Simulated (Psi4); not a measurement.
# DSD-PBEP86/def2-SVP (core potential, density fitting for correlation) run of MoH2O4 (molybdic acid)

Aim: the vertical ionisation energy of MoH2O4 (molybdic acid) at DSD-PBEP86/def2-SVP (core potential, density fitting for correlation), from 2 runs. 

Program for the calculation: Psi4 1.11.

## (1) Starting point

MoH2O4 has 7 atoms, charge 0, and is taken as a singlet. SMILES: `[O]=[Mo](=[O])([OH])[OH]`. The shape is that of a PBE0-D4/def2-TZVP optimisation. This is one conformer, not always the lowest.

Bond lengths: O1–Mo2 1.675 Å, Mo2–O3 1.675 Å, Mo2–O4 1.869 Å, Mo2–O5 1.869 Å, O4–H6 0.961 Å, O5–H7 0.961 Å. Angles: O1–Mo2–O3 109.2°, O1–Mo2–O4 108.8°, O1–Mo2–O5 110.0°, O3–Mo2–O4 110.0°, O3–Mo2–O5 108.8°, O4–Mo2–O5 110.1°, Mo2–O4–H6 123.2°, Mo2–O5–H7 123.3°.

## (2) A single-point energy at DSD-PBEP86/def2-SVP (core potential, density fitting for correlation)

Input file input.dat:

```
memory 2200 mb

molecule molecule1 {
  0 1
  O      0.052590    -1.899690    -0.237080
  Mo     0.095070    -0.287340     0.216430
  O      0.633380    -0.173900     1.799000
  O     -1.628350     0.423020     0.074620
  O      1.271080     0.657000    -0.888140
  H     -2.030050     0.970480     0.754330
  H      1.606280     0.310450    -1.719170
  symmetry c1
}

set basis def2-SVP
set puream true
set e_convergence 1e-09
set d_convergence 1e-08
set scf_type pk
set dft_radial_points 99
set dft_spherical_points 590
set num_frozen_docc 4

energy_value = energy('dsd-pbep86')
```

Started as:

```console
$ psi4 -n 1 input.dat output.dat
```

output.dat:

```text
[...]
    !!!  WARNING: ECP capability is in beta. Please check occupations closely.  !!!
[...]
  Running in c1 symmetry.
[...]
  Nuclear repulsion =  226.529775144928550
[...]
  Multiplicity = 1
[...]
  Nalpha       = 24
  Nbeta        = 24
[...]
    Number of basis functions: 97
[...]
   @RKS iter   1:  -368.03894469692079   -8.18642e-01   1.39672e-02 ADIIS/DIIS
[...]
   @RKS iter  16:  -368.84394607533937   -9.03810e-12   9.43207e-09 DIIS
[...]
    Orbital Energies [Eh]
    ---------------------
    Doubly Occupied:
       1A    -20.106996     2A    -20.106989     3A    -20.105174
       4A    -20.105172     5A     -3.068738     6A     -1.981050
       7A     -1.968575     8A     -1.955266     9A     -1.227531
      10A     -1.219707    11A     -1.142480    12A     -1.129893
      13A     -0.679798    14A     -0.675524    15A     -0.577634
      16A     -0.575873    17A     -0.561187    18A     -0.541104
      19A     -0.517141    20A     -0.480070    21A     -0.475502
      22A     -0.462969    23A     -0.451886    24A     -0.439047
[...]
  @RKS Final Energy:  -368.84394607533937
   => Energetics <=
    Nuclear Repulsion Energy =            226.5297751449285499
    One-Electron Energy =                -980.9061878884745056
    Two-Electron Energy =                 397.7866179464651282
    DFT Exchange-Correlation Energy =     -12.2541512782585080
    Empirical Dispersion Energy =           0.0000000000000000
    VV10 Nonlocal Energy =                  0.0000000000000000
    Total Energy =                       -368.8439460753393746
[...]
 Multipole Moments:
 ------------------------------------------------------------------------------------
     Multipole            Electronic (a.u.)      Nuclear  (a.u.)        Total (a.u.)
 ------------------------------------------------------------------------------------
 L = 1.  Multiply by 2.5417464519 to convert [e a0] to [Debye]
 Dipole X            :          0.8718547           -1.1409003           -0.2690457
 Dipole Y            :         -2.6344193            3.4477678            0.8133485
 Dipole Z            :          1.9841076           -2.5967996           -0.6126920
 Magnitude           :                                                    1.0532392
[...]
```

It took 24 s on 1 thread of Intel Xeon Platinum 8259CL at 2.50GHz (Skylake/Cascade Lake), shared host; peak memory 1.2 GiB.

## (3) The doublet cation at the same level

Input file input.dat:

```
memory 2200 mb

molecule {
  1 2
  O      0.052590    -1.899690    -0.237080
  Mo     0.095070    -0.287340     0.216430
  O      0.633380    -0.173900     1.799000
  O     -1.628350     0.423020     0.074620
  O      1.271080     0.657000    -0.888140
  H     -2.030050     0.970480     0.754330
  H      1.606280     0.310450    -1.719170
  units angstrom
  symmetry c1
  no_reorient
  no_com
}

set {
  reference            uks
  puream               true
  e_convergence        1e-09
  d_convergence        1e-08
  scf_type             pk
  dft_radial_points    99
  dft_spherical_points 590
  num_frozen_docc      4
  maxiter              100
}

e_tot = energy("dsd-pbep86/def2-SVP")
print_variables()
```

Started as:

```console
$ psi4 -n 1 input.dat output.dat
```

output.dat:

```text
[...]
    !!!  WARNING: ECP capability is in beta. Please check occupations closely.  !!!
[...]
  Running in c1 symmetry.
[...]
  Nuclear repulsion =  226.529775144928550
[...]
  Multiplicity = 2
[...]
  Nalpha       = 24
  Nbeta        = 23
[...]
    Number of basis functions: 97
[...]
   @UKS iter   1:  -367.72580136991684   -4.10354e-01   1.23275e-02 ADIIS/DIIS
[...]
   @UKS iter  34:  -368.44879280250638   -5.91172e-12   6.62938e-09 DIIS
[...]
   @S^2 Observed:                1.007895559E+00
[...]
    Orbital Energies [Eh]
    ---------------------
    Alpha Occupied:
       1A    -20.442018     2A    -20.442017     3A    -20.331308
       4A    -20.331300     5A     -3.314849     6A     -2.231901
       7A     -2.206423     8A     -2.202649     9A     -1.497510
      10A     -1.479408    11A     -1.439282    12A     -1.434359
      13A     -0.931429    14A     -0.905129    15A     -0.885786
      16A     -0.868386    17A     -0.839584    18A     -0.837712
      19A     -0.825012    20A     -0.801270    21A     -0.738730
      22A     -0.718865    23A     -0.709534    24A     -0.683962
    Alpha Virtual:
      25A     -0.264916    26A     -0.250708    27A     -0.204144
[...]
  @UKS Final Energy:  -368.44879280250638
   => Energetics <=
    Nuclear Repulsion Energy =            226.5297751449285499
    One-Electron Energy =                -968.3957197217850990
    Two-Electron Energy =                 385.5624625411197712
    DFT Exchange-Correlation Energy =     -12.1453107667695477
    Empirical Dispersion Energy =           0.0000000000000000
    VV10 Nonlocal Energy =                  0.0000000000000000
    Total Energy =                       -368.4487928025063752
[...]
 Multipole Moments:
 ------------------------------------------------------------------------------------
     Multipole            Electronic (a.u.)      Nuclear  (a.u.)        Total (a.u.)
 ------------------------------------------------------------------------------------
 L = 1.  Multiply by 2.5417464519 to convert [e a0] to [Debye]
 Dipole X            :         -6.5831236            6.6836023            0.1004787
 Dipole Y            :         19.8982690          -20.2019093           -0.3036403
 Dipole Z            :        -14.9880952           15.2167929            0.2286977
 Magnitude           :                                                    0.3931870
[...]
```

Run time: 55 s. Hardware: 1 thread of Intel Xeon Platinum 8259CL at 2.50GHz (Skylake/Cascade Lake), shared host; peak memory 1.2 GiB.

## (4) Results

At DSD-PBEP86/def2-SVP (core potential, density fitting for correlation), 4 core orbitals frozen:

| quantity | value |
| --- | --- |
| singlet MoH2O4: total energy | -369.49431 Eh |
| singlet MoH2O4: HOMO energy (SCF part's orbitals) | -11.95 eV |
| singlet MoH2O4: LUMO energy (SCF part's orbitals) | -0.21 eV |
| singlet MoH2O4: HOMO–LUMO gap (SCF part's orbitals) | 11.73 eV |
| doublet cation: total energy | -369.05123 Eh |
| doublet cation: HOMO energy (SCF part's orbitals) (highest over α and β) | -18.60 eV |
| doublet cation: LUMO energy (SCF part's orbitals) (lowest over α and β) | -9.73 eV |
| doublet cation: ⟨S²⟩ | 1.008 |
| vertical ionisation energy (to the doublet cation) | 12.057 eV |

The vertical ionisation energy comes to 12.06 eV (1163 kJ/mol). The negative HOMO energy of the first species, 11.95 eV, lies 0.11 eV below that difference. ⟨S²⟩ (doublet cation) is 1.01 where a pure doublet has 0.75: the reference is spin-contaminated.
